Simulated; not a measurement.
# A workflow on C4H5N (cyclopropanecarbonitrile)

Wanted: a series of 66 runs (B97M-V/pc-0, UB97M-V/pc-0, B97M-V/pc-1, UB97M-V/pc-1, B97M-V/pc-2, UB97M-V/pc-2, B3LYP/def2-SVP, UB3LYP/def2-SVP, and more) of C4H5N and its partners. Among other things, some runs vary the lower state search. 

The calculation is run with an electronic-structure code.

## 1. The structure to begin with

C4H5N: 10 atoms, total charge 0, spin state singlet. As SMILES, `N#CC1CC1`. The coordinates come from a PBE0-D4/def2-TZVP relaxation.

Bond lengths: N1–C2 1.151 Å, C2–C3 1.431 Å, C3–C4 1.509 Å, C3–C5 1.509 Å, C4–C5 1.487 Å, C3–H6 1.083 Å, C4–H7 1.082 Å, C4–H8 1.082 Å, C5–H9 1.082 Å, C5–H10 1.082 Å. Some angles: N1–C2–C3 179.6°, C2–C3–C4 119.0°, C2–C3–C5 119.0°, C4–C3–C5 59.1°, C3–C4–C5 60.5°, C3–C5–C4 60.5°, C2–C3–H6 114.1°, C4–C3–H6 117.4°, C5–C3–H6 117.4°, C3–C4–H7 116.4°.

## 2. A single-point energy at B97M-V/pc-0 (start density atoms) (run 1)

molecule.yaml

```yaml
crystal:
  periodic: [false, false, false]
  atoms:
    - {symbol: "N", position_ang: [-0.808350, -1.603690, 2.143310]}
    - {symbol: C, position_ang: [-0.227020, -1.026550, 1.334650]}
    - {symbol: C, position_ang: [0.485970, -0.305090, 0.325590]}
    - {symbol: C, position_ang: [-0.149070, -0.123390, -1.030700]}
    - {symbol: C, position_ang: [-0.031320, 1.042010, -0.114380]}
    - {symbol: H, position_ang: [1.560200, -0.440310, 0.359570]}
    - {symbol: H, position_ang: [0.512860, -0.183360, -1.884550]}
    - {symbol: H, position_ang: [-1.127440, -0.561410, -1.176010]}
    - {symbol: H, position_ang: [-0.928870, 1.403660, 0.369150]}
    - {symbol: H, position_ang: [0.713040, 1.798120, -0.326610]}
basis:
  gaussian:
    orbitals: pc-0.json
hamiltonian:
  xc: {name: B97M-V}
```

The basis set pc-0 is read from a file made from the Basis Set Exchange's data (not shown).

On the command line:

```console
$ dft run molecule.yaml --threads 1 --pin off --max-ram 3480MiB --events-out events.jsonl --progress --plain --runs-dir runs
```

Output:

```text
Warning: RAYON_NUM_THREADS=1 ignored (pool sized by the plan → 1); use --threads N
Functional definition: B97M-V
  name "B97M-V"
  parameter cx00 = 1.000
  parameter cx01 = 1.308
  parameter cx02 = 1.901
  parameter cx10 = 0.416
  parameter cx11 = 3.070
  parameter css00 = 1.000
  parameter css02 = -1.855
  parameter css10 = -5.668
  parameter css32 = -20.497
  parameter css42 = -20.364
  parameter cos00 = 1.000
  parameter cos01 = 1.573
  parameter cos03 = -6.298
  parameter cos10 = 2.535
  parameter cos32 = -6.427
  parameter b = 6.0
  parameter c = 0.01
  gx(w, u) = cx00 + cx01*u + cx02*u^2 + (cx10 + cx11*u)*w
  gss(w, u) = css00 + css02*u^2 + css10*w + (css32*w^3 + css42*w^4)*u^2
  gos(w, u) = cos00 + cos01*u + cos03*u^3 + cos10*w + cos32*w^3*u^2
  exchange = spin_sum(e_x_unif_s*gx(b97_w, b97_u_x))
  correlation = spin_sum(e_c_pw_mod_same_spin*gss(b97_w, b97_u_same))
      + integral(e_c_pw_mod_opposite_spin*gos(b97_w_opposite, b97_u_opposite)) + vv10(b, c)
800 factors; integrals over basis functions are off by at most 3.5e-4 eV
mean field evaluation 1: about -5698.4877 eV, gradient 3.8e1 eV
mean field evaluation 2: about -5693.4721 eV, gradient 6.0e1 eV
mean field evaluation 4: about -5701.7946 eV, gradient 2.9e0 eV
mean field evaluation 8: about -5701.7893 eV, gradient 5.5e-2 eV
mean field -5701.78930867 eV, -209.5368922820 hartree, gradient 2.1e-5 eV, S^2 0.000000; 0 other end points of the search recorded, 0 dependent functions left out
reference -5701.78934457 eV, -209.5368936013 hartree; 18, 18 occupied and 37, 37 virtual orbitals, 800 factors
Total energy: -5701.78934457 eV, -209.5368936013 hartree
```

Wall time 5.4 s (1 thread of Arm Neoverse V2, shared host); peak memory 0.15 GiB.

## 3. The C atom: a single-point energy at UB97M-V/pc-0 (start density atoms) (run 2)

run.yaml

```yaml
crystal:
  periodic: [false, false, false]
  atoms:
    - {symbol: C, position_ang: [0.000000, 0.000000, 0.000000]}
basis:
  gaussian:
    orbitals: pc-0.json
magnetization:
  spin_polarized: true
  initial_magnetization: 2
hamiltonian:
  xc: {name: B97M-V}
```

The basis set pc-0 is read from a file made from the Basis Set Exchange's data (not shown).

Run the same way, it converges to -37.74250 Eh (log not shown).

Runs 3 to 41 aren't shown in full; the table further down has their settings and results.

## 4. The N atom: a single-point energy at UB3LYP/ANO-RCC-VDZ (sfX2C, start density atoms) (run 42)

in.yaml

```yaml
crystal:
  periodic: [false, false, false]
  atoms:
    - {symbol: N, position_ang: [0.000000, 0.000000, 0.000000]}
basis:
  gaussian:
    orbitals: ANO-RCC-VDZ.json
hamiltonian:
  xc: {name: B3LYP}
magnetization:
  spin_polarized: true
  initial_magnetization: 3
```

The basis set ANO-RCC-VDZ is read from a file made from the Basis Set Exchange's data (not shown).

Run the same way, it converges to -54.63338 Eh (log not shown).

Runs 43 to 65 aren't shown in full; the table further down has their settings and results.

## 5. A geometry optimisation at r2SCAN0/cc-pVDZ (start density atoms, xc a 0.3) (run 66)

Edit molecule.yaml of step 2 so:

```diff
@@ -3,3 +3,3 @@
   atoms:
-    - {symbol: "N", position_ang: [-0.808350, -1.603690, 2.143310]}
+    - {symbol: N, position_ang: [-0.808350, -1.603690, 2.143310]}
     - {symbol: C, position_ang: [-0.227020, -1.026550, 1.334650]}
@@ -14,5 +14,4 @@
 basis:
-  gaussian:
-    orbitals: pc-0.json
-hamiltonian:
-  xc: {name: B97M-V}
+  gaussian: {orbitals: cc-pVDZ}
+hamiltonian: {xc: {name: r2SCAN0, parameters: {a: 0.3}}}
+relax: {f_tol: 0.002}
```

On the command line:

```console
$ dft run molecule.yaml --threads 1 --pin off --max-ram 3480MiB --events-out events.jsonl --progress --plain --runs-dir runs
```

Output, shortened:

```text
Warning: RAYON_NUM_THREADS=1 ignored (pool sized by the plan → 1); use --threads N
[...]
Functional definition: r2SCAN0
  name "r2SCAN0"
[...]
  with a = 0.3 from the input
1014 factors; integrals over basis functions are off by at most 3.4e-4 eV
[...]
mean field -5714.32937522 eV, -209.9977312276 hartree, gradient 1.5e-5 eV, S^2 0.000000; 0 other end points of the search recorded, 0 dependent functions left out
[...]
reference -5714.32938103 eV, -209.9977314414 hartree; 18, 18 occupied and 77, 77 virtual orbitals, 1014 factors
relax step   1: F+E_penalty+E_count = -5714.32937522 eV  Δ(F+E_penalty+E_count) = +0.000e0 eV  max|allowed force component| = 4.017e-1 eV/Å  Δτ_max = 0.0000 Å  (27 SCF iters, accepted)
[...]
relax step   5: F+E_penalty+E_count = -5714.33227144 eV  Δ(F+E_penalty+E_count) = -4.782e-6 eV  max|allowed force component| = 3.884e-3 eV/Å  Δτ_max = 0.0012 Å  (20 SCF iters, accepted)
[...]
Total energy: -5714.33227806 eV, -209.9978379051 hartree
Atom 0 at    -0.814865    -1.604138     2.144797 Å, force     0.000536    -0.000143     0.000124 eV/Å
Atom 1 at    -0.227313    -1.026535     1.334724 Å, force    -0.001381     0.000573    -0.000603 eV/Å
Atom 2 at     0.489044    -0.304093     0.323896 Å, force     0.001612    -0.000352     0.000263 eV/Å
Atom 3 at    -0.149450    -0.123408    -1.031423 Å, force    -0.000239    -0.001066     0.000629 eV/Å
Atom 4 at    -0.031635     1.042732    -0.114475 Å, force    -0.000162    -0.000329     0.001195 eV/Å
Atom 5 at     1.566486    -0.440629     0.359098 Å, force     0.000375     0.000014    -0.000051 eV/Å
Atom 6 at     0.515008    -0.182337    -1.888072 Å, force    -0.000119     0.000459    -0.000040 eV/Å
Atom 7 at    -1.130760    -0.565459    -1.173842 Å, force    -0.000182     0.000881    -0.000193 eV/Å
Atom 8 at    -0.931901     1.402869     0.373873 Å, force    -0.000257     0.000008    -0.000862 eV/Å
Atom 9 at     0.715386     1.800989    -0.328557 Å, force    -0.000182    -0.000045    -0.000463 eV/Å
Dipole moment:     0.352636     0.474380    -0.648613 e Å
```

Run time: 39 s. Hardware: 1 thread of Arm Neoverse V2, shared host; peak memory 0.2 GiB.

Step by step:

| step | energy from the first frame kept (eV) | largest force (eV/Å) |
| --- | --- | --- |
| 1 | 0.0000 | 0.5733 |
| 2 | -0.0028 | 0.1059 |
| 3 | -0.0029 | 0.0168 |
| 4 | -0.0029 | 0.0062 |
| 5 | -0.0029 | 0.0040 |
| 6 | -0.0029 | 0.0017 |

After the run. Bond lengths: N1–C2 1.155 Å, C2–C3 1.434 Å, C3–C4 1.509 Å, C3–C5 1.509 Å, C4–C5 1.488 Å, C3–H6 1.087 Å, C4–H7 1.086 Å, C4–H8 1.086 Å, C5–H9 1.086 Å, C5–H10 1.086 Å. Some angles: N1–C2–C3 179.4°, C2–C3–C4 118.8°, C2–C3–C5 118.8°, C4–C3–C5 59.1°, C3–C4–C5 60.5°, C3–C5–C4 60.5°, C2–C3–H6 114.2°, C4–C3–H6 117.6°, C5–C3–H6 117.6°, C3–C4–H7 116.3°.

## 6. Overview of the runs

| run | level | lower state search | Cartesian functions | partner | energy (Eh) | wall time |
| --- | --- | --- | --- | --- | --- | --- |
| 1 | B97M-V/pc-0 (start density atoms) | default | no | base | -209.536894 | 5.4 s |
| 2 | UB97M-V/pc-0 (start density atoms) | default | no | atoms | -37.742501 | 0.5 s |
| 3 | UB97M-V/pc-0 (start density atoms) | default | no | atoms | -0.497036 | 0.14 s |
| 4 | UB97M-V/pc-0 (start density atoms) | default | no | atoms | -54.417580 | 0.34 s |
| 5 | B97M-V/pc-1 (start density atoms) | default | no | base | -210.081504 | 12 s |
| 6 | UB97M-V/pc-1 (start density atoms) | default | no | atoms | -37.839149 | 0.6 s |
| 7 | UB97M-V/pc-1 (start density atoms) | default | no | atoms | -0.499471 | 0.14 s |
| 8 | UB97M-V/pc-1 (start density atoms) | default | no | atoms | -54.567157 | 0.36 s |
| 9 | B97M-V/pc-2 (start density atoms) | default | no | base | -210.210067 | 22 s |
| 10 | UB97M-V/pc-2 (start density atoms) | default | no | atoms | -37.856783 | 1.2 s |
| 11 | UB97M-V/pc-2 (start density atoms) | default | no | atoms | -0.500768 | 0.18 s |
| 12 | UB97M-V/pc-2 (start density atoms) | default | no | atoms | -54.595566 | 0.49 s |
| 13 | B3LYP/def2-SVP (start density atoms) | off | no | base | -209.981743 | 1.4 s |
| 14 | UB3LYP/def2-SVP (start density atoms) | off | no | atoms | -37.814061 | 0.1 s |
| 15 | UB3LYP/def2-SVP (start density atoms) | off | no | atoms | -0.501259 | 0.06 s |
| 16 | UB3LYP/def2-SVP (start density atoms) | off | no | atoms | -54.537782 | 0.1 s |
| 17 | B3LYP/def2-SVP (start density atoms) | light | no | base | -209.981743 | 2.3 s |
| 18 | UB3LYP/def2-SVP (start density atoms) | light | no | atoms | -37.814061 | 0.12 s |
| 19 | UB3LYP/def2-SVP (start density atoms) | light | no | atoms | -0.501259 | 0.06 s |
| 20 | UB3LYP/def2-SVP (start density atoms) | light | no | atoms | -54.537782 | 0.12 s |
| 21 | B3LYP/def2-SVP (start density atoms) | standard | no | base | -209.981743 | 2.3 s |
| 22 | UB3LYP/def2-SVP (start density atoms) | standard | no | atoms | -37.814061 | 0.12 s |
| 23 | UB3LYP/def2-SVP (start density atoms) | standard | no | atoms | -0.501259 | 0.08 s |
| 24 | UB3LYP/def2-SVP (start density atoms) | standard | no | atoms | -54.537782 | 0.14 s |
| 25 | B3LYP/def2-SVP (start density atoms) | full | no | base | -209.981743 | 2.5 s |
| 26 | UB3LYP/def2-SVP (start density atoms) | full | no | atoms | -37.814061 | 0.2 s |
| 27 | UB3LYP/def2-SVP (start density atoms) | full | no | atoms | -0.501259 | 0.08 s |
| 28 | UB3LYP/def2-SVP (start density atoms) | full | no | atoms | -54.537782 | 0.2 s |
| 29 | MP2/6-31G* (Cartesian functions, start density atoms) | default | yes | base | -209.459052 | 0.99 s |
| 30 | UMP2/6-31G* (Cartesian functions, start density atoms) | default | yes | cation | -209.053012 | 6.3 s |
| 31 | CCSD/6-31G* (Cartesian functions, start density atoms) | default | yes | base | -209.490780 | 4.5 s |
| 32 | UCCSD/6-31G* (Cartesian functions, start density atoms) | default | yes | cation | -209.100212 | 25 s |
| 33 | CCSD(T)/6-31G* (Cartesian functions, start density atoms) | default | yes | base | -209.517433 | 7.2 s |
| 34 | UCCSD(T)/6-31G* (Cartesian functions, start density atoms) | default | yes | cation | -209.127748 | 36 s |
| 35 | B3LYP/ANO-RCC-MB (sfX2C, start density atoms) | default | no | base | -209.975993 | 3.9 s |
| 36 | UB3LYP/ANO-RCC-MB (sfX2C, start density atoms) | default | no | atoms | -37.866266 | 0.12 s |
| 37 | UB3LYP/ANO-RCC-MB (sfX2C, start density atoms) | default | no | atoms | -0.496497 | 0.06 s |
| 38 | UB3LYP/ANO-RCC-MB (sfX2C, start density atoms) | default | no | atoms | -54.627607 | 0.12 s |
| 39 | B3LYP/ANO-RCC-VDZ (sfX2C, start density atoms) | default | no | base | -210.213754 | 5.1 s |
| 40 | UB3LYP/ANO-RCC-VDZ (sfX2C, start density atoms) | default | no | atoms | -37.871857 | 0.16 s |
| 41 | UB3LYP/ANO-RCC-VDZ (sfX2C, start density atoms) | default | no | atoms | -0.501527 | 0.08 s |
| 42 | UB3LYP/ANO-RCC-VDZ (sfX2C, start density atoms) | default | no | atoms | -54.633384 | 0.16 s |
| 43 | B3LYP/ANO-RCC-VDZP (sfX2C, start density atoms) | default | no | base | -210.297092 | 4.8 s |
| 44 | UB3LYP/ANO-RCC-VDZP (sfX2C, start density atoms) | default | no | atoms | -37.873124 | 0.18 s |
| 45 | UB3LYP/ANO-RCC-VDZP (sfX2C, start density atoms) | default | no | atoms | -0.501527 | 0.1 s |
| 46 | UB3LYP/ANO-RCC-VDZP (sfX2C, start density atoms) | default | no | atoms | -54.633384 | 0.2 s |
| 47 | B3LYP/ANO-RCC-VTZP (sfX2C, start density atoms) | default | no | base | -210.320885 | 13 s |
| 48 | UB3LYP/ANO-RCC-VTZP (sfX2C, start density atoms) | default | no | atoms | -37.876138 | 0.22 s |
| 49 | UB3LYP/ANO-RCC-VTZP (sfX2C, start density atoms) | default | no | atoms | -0.502363 | 0.12 s |
| 50 | UB3LYP/ANO-RCC-VTZP (sfX2C, start density atoms) | default | no | atoms | -54.636039 | 0.24 s |
| 51 | MP2/pc-0 (start density atoms) | default | no | base | -208.605260 | 0.42 s |
| 52 | UMP2/pc-0 (start density atoms) | default | no | atoms | -37.590524 | 0.04 s |
| 53 | UHF/pc-0 (start density atoms) | default | no | atoms | -0.496355 | 0.02 s |
| 54 | UMP2/pc-0 (start density atoms) | default | no | atoms | -54.236730 | 0.04 s |
| 55 | MP2/pc-1 (start density atoms) | default | no | base | -209.430466 | 1.3 s |
| 56 | UMP2/pc-1 (start density atoms) | default | no | atoms | -37.721872 | 0.06 s |
| 57 | UHF/pc-1 (start density atoms) | default | no | atoms | -0.498590 | 0.04 s |
| 58 | UMP2/pc-1 (start density atoms) | default | no | atoms | -54.441536 | 0.04 s |
| 59 | MP2/pc-2 (start density atoms) | default | no | base | -209.689424 | 7.2 s |
| 60 | UMP2/pc-2 (start density atoms) | default | no | atoms | -37.753802 | 0.08 s |
| 61 | UHF/pc-2 (start density atoms) | default | no | atoms | -0.499878 | 0.04 s |
| 62 | UMP2/pc-2 (start density atoms) | default | no | atoms | -54.492026 | 0.08 s |
| 63 | r2SCAN0/cc-pVDZ (start density atoms, xc a 0) | default | no | base | -210.025332 | 39 s |
| 64 | r2SCAN0/cc-pVDZ (start density atoms, xc a 0.1) | default | no | base | -210.015580 | 44 s |
| 65 | r2SCAN0/cc-pVDZ (start density atoms, xc a 0.2) | default | no | base | -210.006426 | 39 s |
| 66 | r2SCAN0/cc-pVDZ (start density atoms, xc a 0.3) | default | no | base | -209.997838 | 39 s |

Convergence of the total energy of singlet C4H5N with the lower state search, against the last point:

| lower state search | from the last (mEh) | wall time |
| --- | --- | --- |
| off | -0.000 | 1.4 s |
| light | +0.000 | 2.3 s |
| standard | +0.000 | 2.3 s |
| full | +0.000 | 2.5 s |

The value doesn't move at all over this range, so the setting doesn't bear on it here; the zeros show no convergence.

Convergence of the electronic atomisation energy of singlet C4H5N with the lower state search, against the last point:

| lower state search | from the last (eV) | wall time |
| --- | --- | --- |
| off | +0.0000 | 1.6 s |
| light | +0.0000 | 2.6 s |
| standard | +0.0000 | 2.7 s |
| full | +0.0000 | 3 s |

The value doesn't move at all over this range, so the setting doesn't bear on it here; the zeros show no convergence.

## 7. Outcome

| quantity | value |
| --- | --- |
| run 66, r2SCAN0/cc-pVDZ: total energy at the end | -209.99784 Eh |
| run 66, r2SCAN0/cc-pVDZ: dipole moment | 4.22 D |
| electronic atomisation energy, B97M-V/pc-0 | 45.283 eV |
| electronic atomisation energy, B3LYP/def2-SVP | 45.754 eV |
| electronic atomisation energy, B3LYP/ANO-RCC-MB | 38.119 eV |
| electronic atomisation energy, B3LYP/ANO-RCC-VDZ | 43.138 eV |
| electronic atomisation energy, B3LYP/ANO-RCC-VTZP | 45.402 eV |
| vertical ionisation energy (to the doublet cation), MP2/6-31G* | 11.049 eV |
| vertical ionisation energy (to the doublet cation), CCSD/6-31G* | 10.628 eV |
| vertical ionisation energy (to the doublet cation), CCSD(T)/6-31G* | 10.604 eV |

In words: At B97M-V/pc-0: taking the molecule apart into free atoms costs 45.28 eV (1044 kcal/mol), before zero-point energy and without spin-orbit coupling. At B3LYP/def2-SVP: taking the molecule apart into free atoms costs 45.75 eV (4415 kJ/mol), before zero-point energy and without spin-orbit coupling. At B3LYP/ANO-RCC-MB: taking the molecule apart into free atoms costs 38.12 eV (879 kcal/mol), before zero-point energy and without spin-orbit coupling. In a minimal basis such a difference can be off by several eV, whatever the method. At B3LYP/ANO-RCC-VDZ: taking the molecule apart into free atoms costs 43.14 eV (995 kcal/mol), before zero-point energy and without spin-orbit coupling. At B3LYP/ANO-RCC-VTZP: taking the molecule apart into free atoms costs 45.40 eV (1047 kcal/mol), before zero-point energy and without spin-orbit coupling. Totals of different functionals can't be ranked against each other. In runs 35, 36, 37, 38 the basis is minimal, so the values are rough. Spin contamination of the reference: run 30 ⟨S²⟩ = 0.86, run 32 ⟨S²⟩ = 0.86, run 34 ⟨S²⟩ = 0.86. All runs together took 5.5 min, the longest 44 s.
